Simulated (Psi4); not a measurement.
# InF (SMILES [F][In]) at B3LYP/def2-TZVP (core potential, sweep point 4)

What is the vertical singlet–triplet gap of InF at B3LYP/def2-TZVP (core potential, sweep point 4)? 

Program for the calculation: Psi4 1.11.

4 further runs of the same task are left out: 4 set aside as unsound or not needed.

## 1. The structure to begin with

InF has 2 atoms, charge 0, and is taken as a singlet. As SMILES, `[F][In]`. The coordinates come from a PBE0-D4/def2-TZVP relaxation.

Bond lengths: F1–In2 1.994 Å.

## 2. A single-point energy at B3LYP/def2-TZVP (core potential, sweep point 4)

Contents of calc.in:

```
memory 1600 MB

molecule molecule1 {
  0 1
  F      0.00000000     0.00000000     0.03006554
  In     0.00000000     0.00000000     3.79755583
  units au
  symmetry c1
}

set {
  basis def2-TZVP
  reference rks
  puream true
  scf_type pk
  dft_radial_points 99
  dft_spherical_points 590
  d_convergence 1e-05
  e_convergence 1e-05
}

energy('b3lyp')
```

On the command line:

```
$ psi4 -n 1 calc.in calc.out
```

calc.out:

```text
[...]
    !!!  WARNING: ECP capability is in beta. Please check occupations closely.  !!!
[...]
  Running in c1 symmetry.
[...]
  Nuclear repulsion =   50.166021794843168
[...]
  Multiplicity = 1
[...]
  Nalpha       = 15
  Nbeta        = 15
[...]
    Number of basis functions: 81
[...]
   @RKS iter   1:  -289.95214769232348   -9.60763e-01   9.44148e-03 DIIS/ADIIS
[...]
   @RKS iter   8:  -290.15930776497476   -1.90124e-07   9.56636e-07 DIIS
[...]
    Orbital Energies [Eh]
    ---------------------
    Doubly Occupied:
       1A    -24.582151     2A     -4.668946     3A     -3.072978
       4A     -3.072978     5A     -3.064035     6A     -1.069370
       7A     -0.761585     8A     -0.761585     9A     -0.754351
      10A     -0.754351    11A     -0.749646    12A     -0.398759
      13A     -0.337123    14A     -0.337123    15A     -0.272934
[...]
  @RKS Final Energy:  -290.15930776497476
   => Energetics <=
    Nuclear Repulsion Energy =             50.1660217948431679
    One-Electron Energy =                -575.6431073839631836
    Two-Electron Energy =                 257.4361384098356780
    DFT Exchange-Correlation Energy =     -22.1183605856903576
    Empirical Dispersion Energy =           0.0000000000000000
    VV10 Nonlocal Energy =                  0.0000000000000000
    Total Energy =                       -290.1593077649747556
[...]
 Multipole Moments:
 ------------------------------------------------------------------------------------
     Multipole            Electronic (a.u.)      Nuclear  (a.u.)        Total (a.u.)
 ------------------------------------------------------------------------------------
 L = 1.  Multiply by 2.5417464519 to convert [e a0] to [Debye]
 Dipole X            :          0.0000062            0.0000000            0.0000062
 Dipole Y            :         -0.0000027            0.0000000           -0.0000027
 Dipole Z            :         19.1511114          -17.8711737            1.2799377
 Magnitude           :                                                    1.2799377
[...]
```

Run time: 6 s. Hardware: 1 thread of Intel Xeon at 2.70GHz, shared host; peak memory 0.52 GiB.

## 3. The triplet at the same level

Contents of calc.dat:

```
memory 1.6 GB

molecule m {
  0 3
  F      0.00000000     0.00000000     0.03006554
  In     0.00000000     0.00000000     3.79755583
  units bohr
  symmetry c1
}

set basis def2-TZVP
set reference uks
set puream true
set scf_type pk
set dft_radial_points 99
set dft_spherical_points 590
set d_convergence 1e-05
set e_convergence 1e-05
set maxiter 100

result, w = energy("b3lyp", return_wfn=True)
print_variables()
```

On the command line:

```
$ psi4 -i calc.dat -o calc.out -n 1
```

calc.out:

```text
[...]
    !!!  WARNING: ECP capability is in beta. Please check occupations closely.  !!!
[...]
  Running in c1 symmetry.
[...]
  Nuclear repulsion =   50.166021794843168
[...]
  Multiplicity = 3
[...]
  Nalpha       = 16
  Nbeta        = 14
[...]
    Number of basis functions: 81
[...]
   @UKS iter   1:  -289.83846971748011   -8.47085e-01   8.54903e-03 DIIS/ADIIS
[...]
   @UKS iter   8:  -290.01395802141514   -2.86357e-06   7.47987e-06 DIIS
[...]
   @S^2 Observed:                2.003766230E+00
[...]
    Orbital Energies [Eh]
    ---------------------
    Alpha Occupied:
       1A    -24.650578     2A     -4.710383     3A     -3.116983
       4A     -3.109964     5A     -3.107219     6A     -1.133346
       7A     -0.802750     8A     -0.802368     9A     -0.798609
      10A     -0.793861    11A     -0.792767    12A     -0.460982
      13A     -0.391676    14A     -0.390357    15A     -0.334350
      16A     -0.142407
    Alpha Virtual:
      17A     -0.094355    18A     -0.029138    19A      0.064136
      20A      0.068730    21A      0.085282    22A      0.132992
      23A      0.137521    24A      0.142788    25A      0.169177
[...]
  @UKS Final Energy:  -290.01395802141514
   => Energetics <=
    Nuclear Repulsion Energy =             50.1660217948431679
    One-Electron Energy =                -574.2650747589664206
    Two-Electron Energy =                 256.1557298686412878
    DFT Exchange-Correlation Energy =     -22.0706349259331418
    Empirical Dispersion Energy =           0.0000000000000000
    VV10 Nonlocal Energy =                  0.0000000000000000
    Total Energy =                       -290.0139580214151351
[...]
 Multipole Moments:
 ------------------------------------------------------------------------------------
     Multipole            Electronic (a.u.)      Nuclear  (a.u.)        Total (a.u.)
 ------------------------------------------------------------------------------------
 L = 1.  Multiply by 2.5417464519 to convert [e a0] to [Debye]
 Dipole X            :          0.0000007            0.0000000            0.0000007
 Dipole Y            :          0.0000001            0.0000000            0.0000001
 Dipole Z            :         18.9596835          -17.8711737            1.0885098
 Magnitude           :                                                    1.0885098
[...]
```

Run time: 8.4 s. Hardware: 1 thread of Intel Xeon at 2.70GHz, shared host; peak memory 0.52 GiB.

## 4. Results

At B3LYP/def2-TZVP (core potential, sweep point 4):

```
                                        quantity          value
                           singlet: total energy  -290.15931 Eh
                          singlet: dipole moment         3.25 D
                            singlet: HOMO energy       -7.43 eV
                            singlet: LUMO energy       -1.84 eV
                          singlet: HOMO–LUMO gap        5.59 eV
                           triplet: total energy  -290.01396 Eh
                          triplet: dipole moment         2.77 D
     triplet: HOMO energy (highest over α and β)       -3.88 eV
                                   triplet: ⟨S²⟩          2.004
vertical energy of the triplet above the singlet       3.955 eV
```

What this shows: At this shape the triplet lies 3.96 eV (382 kJ/mol) above the singlet.
